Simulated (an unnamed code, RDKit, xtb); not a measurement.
# Isomers of C7H7NO, a sample narrowed down, part 2 of 2

Which of a sample of isomers of C7H7NO is the most stable in the gas at 298.15 K, and what are its properties? The sample is small against all isomers, and the most stable one of this formula need not be in it.

xtb, the unnamed code and PySCF; isolated molecules. Earlier steps stand in the parts before.

### 10 c332a at MP2/def2-TZVPP

Contents of input.yaml:

```yaml
crystal:
  periodic: [false, false, false]
  atoms:
    - {symbol: C, position_ang: [-0.879334, 0.150829, -2.878613]}
    - {symbol: C, position_ang: [-0.556742, -0.143599, -1.439180]}
    - {symbol: C, position_ang: [-1.169446, -1.225073, -0.769917]}
    - {symbol: C, position_ang: [-0.850646, -1.471477, 0.556098]}
    - {symbol: C, position_ang: [0.077409, -0.630526, 1.192672]}
    - {symbol: C, position_ang: [0.458567, -0.841773, 2.606003]}
    - {symbol: C, position_ang: [0.631057, 0.415746, 0.445547]}
    - {symbol: "N", position_ang: [0.328010, 0.656825, -0.829832]}
    - {symbol: O, position_ang: [0.019369, -1.724303, 3.307646]}
    - {symbol: H, position_ang: [-0.623964, -0.706741, -3.522769]}
    - {symbol: H, position_ang: [-0.313143, 1.029538, -3.211789]}
    - {symbol: H, position_ang: [-1.956551, 0.344822, -3.010165]}
    - {symbol: H, position_ang: [-1.886350, -1.855451, -1.301188]}
    - {symbol: H, position_ang: [-1.294492, -2.294275, 1.121347]}
    - {symbol: H, position_ang: [1.206872, -0.106592, 3.001164]}
    - {symbol: H, position_ang: [1.359499, 1.091431, 0.912592]}
basis:
  gaussian: {orbitals: def2-TZVPP}
correlation: {method: mp2, frozen_orbitals: {C: 1, "N": 1, O: 1, H: 0}}
```

Launch:

```sh
$ dft run input.yaml --threads 4 --pin off --max-ram 7830MiB --events-out events.jsonl --progress --plain --runs-dir runs
```

The program printed:

```text
Warning: RAYON_NUM_THREADS=4 ignored (pool sized by the plan → 4); use --threads N
Functional definition: HF
  name "HF"
  exchange = exact_x
  correlation = 0
2306 factors; integrals over basis functions are off by at most 1.1e-3 eV
mean field evaluation 1: about -10840.1134 eV, gradient 4.9e1 eV
mean field evaluation 2: about -10840.6095 eV, gradient 4.9e1 eV
mean field evaluation 4: about -10846.5674 eV, gradient 7.8e0 eV
mean field evaluation 8: about -10846.7404 eV, gradient 6.0e-1 eV
mean field evaluation 16: about -10846.7429 eV, gradient 6.7e-6 eV
mean field -10846.74291908 eV, -398.6104500898 hartree, gradient 6.7e-6 eV, S^2 0.000000; 0 other end points of the search recorded, 0 dependent functions left out; unrestricted orbitals would lower it
9 core orbitals not correlated: weight in the atoms' cores, before any rotation towards them, 1.000 or more for the frozen orbitals, at most 0.000 for the correlated occupied ones
reference -10846.74291908 eV, -398.6104500898 hartree; 23, 23 occupied and 345, 345 virtual orbitals, 2306 factors
second order -41.58916498 eV of doubles, -0.00000000 eV of singles
Total energy: -10888.33208406 eV, -400.1388237126 hartree
```

It took 14 s on 4 threads of Arm Neoverse V1, shared host; peak memory 1.5 GiB.

### 11 c928a at CCSD(T)/def2-SVP

Contents of input.yaml:

```yaml
crystal:
  periodic: [false, false, false]
  atoms:
    - {symbol: C, position_ang: [0.861275, -0.812449, 2.059364]}
    - {symbol: C, position_ang: [0.058144, -0.030532, 1.115251]}
    - {symbol: C, position_ang: [-0.428516, -0.900217, -0.060947]}
    - {symbol: C, position_ang: [-1.119360, -0.071642, -1.104876]}
    - {symbol: C, position_ang: [-0.947243, 1.256164, -1.233353]}
    - {symbol: C, position_ang: [-0.005797, 2.019917, -0.382251]}
    - {symbol: C, position_ang: [0.823162, 1.205284, 0.605923]}
    - {symbol: "N", position_ang: [1.508131, -1.438623, 2.788357]}
    - {symbol: O, position_ang: [0.134161, 3.220821, -0.491338]}
    - {symbol: H, position_ang: [-0.833167, 0.321400, 1.664656]}
    - {symbol: H, position_ang: [-1.100978, -1.692342, 0.304537]}
    - {symbol: H, position_ang: [0.431515, -1.425612, -0.517391]}
    - {symbol: H, position_ang: [-1.790997, -0.597509, -1.791409]}
    - {symbol: H, position_ang: [-1.477788, 1.835698, -1.992988]}
    - {symbol: H, position_ang: [1.740138, 0.879937, 0.082173]}
    - {symbol: H, position_ang: [1.134917, 1.864965, 1.427051]}
basis:
  gaussian:
    orbitals: def2-SVP
correlation:
  method: ccsd_t
  frozen_orbitals: {C: 1, "N": 1, O: 1, H: 0}
```

Launch:

```sh
$ dft run input.yaml --threads 4 --pin off --max-ram 7830MiB --events-out events.jsonl --progress --plain --runs-dir runs
```

The program printed, shortened:

```text
Warning: RAYON_NUM_THREADS=4 ignored (pool sized by the plan → 4); use --threads N
Functional definition: HF
  name "HF"
[...]
1658 factors; integrals over basis functions are off by at most 1.3e-3 eV
[...]
mean field -10834.09624359 eV, -398.1456933379 hartree, gradient 2.0e-6 eV, S^2 0.000000; 0 other end points of the search recorded, 0 dependent functions left out; unrestricted orbitals would lower it
9 core orbitals not correlated: weight in the atoms' cores, before any rotation towards them, 1.000 or more for the frozen orbitals, at most 0.000 for the correlated occupied ones
reference -10834.09624359 eV, -398.1456933379 hartree; 23, 23 occupied and 129, 129 virtual orbitals, 1658 factors
second order -34.04532455 eV of doubles, -0.00000000 eV of singles
cycle   1  -34.24278038 eV  change   -2.0e-1 eV  update   1.5e-1
[...]
cycle  10  -35.51435447 eV  change   -2.0e-5 eV  update   2.8e-5
perturbative correction -1.40957654 eV, -0.0518009824 hartree
Total energy: -10871.02017460 eV, -399.5026227744 hartree
```

Run time: 69 s. Hardware: 4 threads of Arm Neoverse V1, shared host; peak memory 1.9 GiB.

For c332a, c928a, c576a the log finds that unrestricted Hartree-Fock orbitals lie lower, a sign to watch the closed-shell reference there.

### 12 Putting it together

Energies in kcal/mol from c332a; G adds the thermal terms to the CCSD(T)/def2-SVP + MP2/def2-TZVPP - MP2/def2-SVP energy. The columns left of the relaxed level are at the tight-binding geometries.

```
label                 SMILES     spin  GFN2-xTB  HF/STO-3G  r2SCAN-D4/def2-SVP  B3LYP-D3(BJ)/def2-SVP  HF/def2-SVP  MP2/def2-SVP  CCSD(T)/def2-SVP + MP2/def2-TZVPP - MP2/def2-SVP     G  share at equilibrium     T1
c332a         Cc1ccc(C=O)cn1  singlet       0.0        0.0                 0.0                    0.0          0.0           0.0                                               0.0   0.0               100.0 %  0.015
c576a    N#CC[C@@H]1CC=CC1=O  singlet      20.4       -1.2                19.5                   18.6         11.4          11.3                                               9.2   9.7               < 0.1 %  0.014
c928a  N#C[C@@H]1CC=CC(=O)C1  singlet      21.0       -2.4                19.5                   17.9         11.2          10.5                                               9.0  10.3               < 0.1 %  0.014
```

Lowest found: c332a, `Cc1ccc(C=O)cn1`, a singlet. Bond lengths: C1–C2 1.504 Å, C2–C3 1.412 Å, C3–C4 1.386 Å, C4–C5 1.405 Å, C5–C6 1.479 Å, C5–C7 1.400 Å, C2–N8 1.340 Å, C7–N8 1.333 Å, C6–O9 1.210 Å, C1–H10 1.103 Å, C1–H11 1.097 Å, C1–H12 1.102 Å, C3–H13 1.093 Å, C4–H14 1.092 Å, C6–H15 1.121 Å, C7–H16 1.098 Å. Some angles: C1–C2–C3 120.7°, C1–C2–N8 117.4°, C3–C2–N8 121.9°, C2–C3–C4 119.3°, C3–C4–C5 118.6°, C4–C5–C6 121.2°, C4–C5–C7 117.8°, C6–C5–C7 121.0°, C5–C6–O9 124.4°, C5–C7–N8 123.8°.

```xyz
16

C    -0.8793    0.1508   -2.8786
C    -0.5567   -0.1436   -1.4392
C    -1.1694   -1.2251   -0.7699
C    -0.8506   -1.4715    0.5561
C     0.0774   -0.6305    1.1927
C     0.4586   -0.8418    2.6060
C     0.6311    0.4157    0.4455
N     0.3280    0.6568   -0.8298
O     0.0194   -1.7243    3.3076
H    -0.6240   -0.7067   -3.5228
H    -0.3131    1.0295   -3.2118
H    -1.9566    0.3448   -3.0102
H    -1.8863   -1.8555   -1.3012
H    -1.2945   -2.2943    1.1213
H     1.2069   -0.1066    3.0012
H     1.3595    1.0914    0.9126
```

### 13 Summary of results

What follows sums up all 2 parts.

| quantity | value |
| --- | --- |
| lowest structure found | Cc1ccc(C=O)cn1, singlet |
| next finalist | N#CC[C@@H]1CC=CC1=O, singlet, 9.7 kcal/mol higher in G |
| share at equilibrium, among the finalists | 100.0 % |
| funnel | 25 starts, 24 minima at GFN2-xTB, 9 screening runs, 3 relaxed, 3 ranked |

What this shows: The search ends on `Cc1ccc(C=O)cn1`. Among the finalists first place is clear (9.7 kcal/mol); structures outside the list aren't covered. GFN2-xTB, r2SCAN-D4/def2-SVP, B3LYP-D3(BJ)/def2-SVP, HF/def2-SVP and MP2/def2-SVP already put its bonding pattern lowest among the structures in one piece; HF/STO-3G favours the singlet N#C[C@@H]1CC=CC(=O)C1. One minimum inside the window was never screened. Lowest found is not proven lowest: the search is finite, and each finalist counts with one conformer. Only 13 drawn patterns were tried, so whole families of isomers are missing, and the result ranks this sample alone.
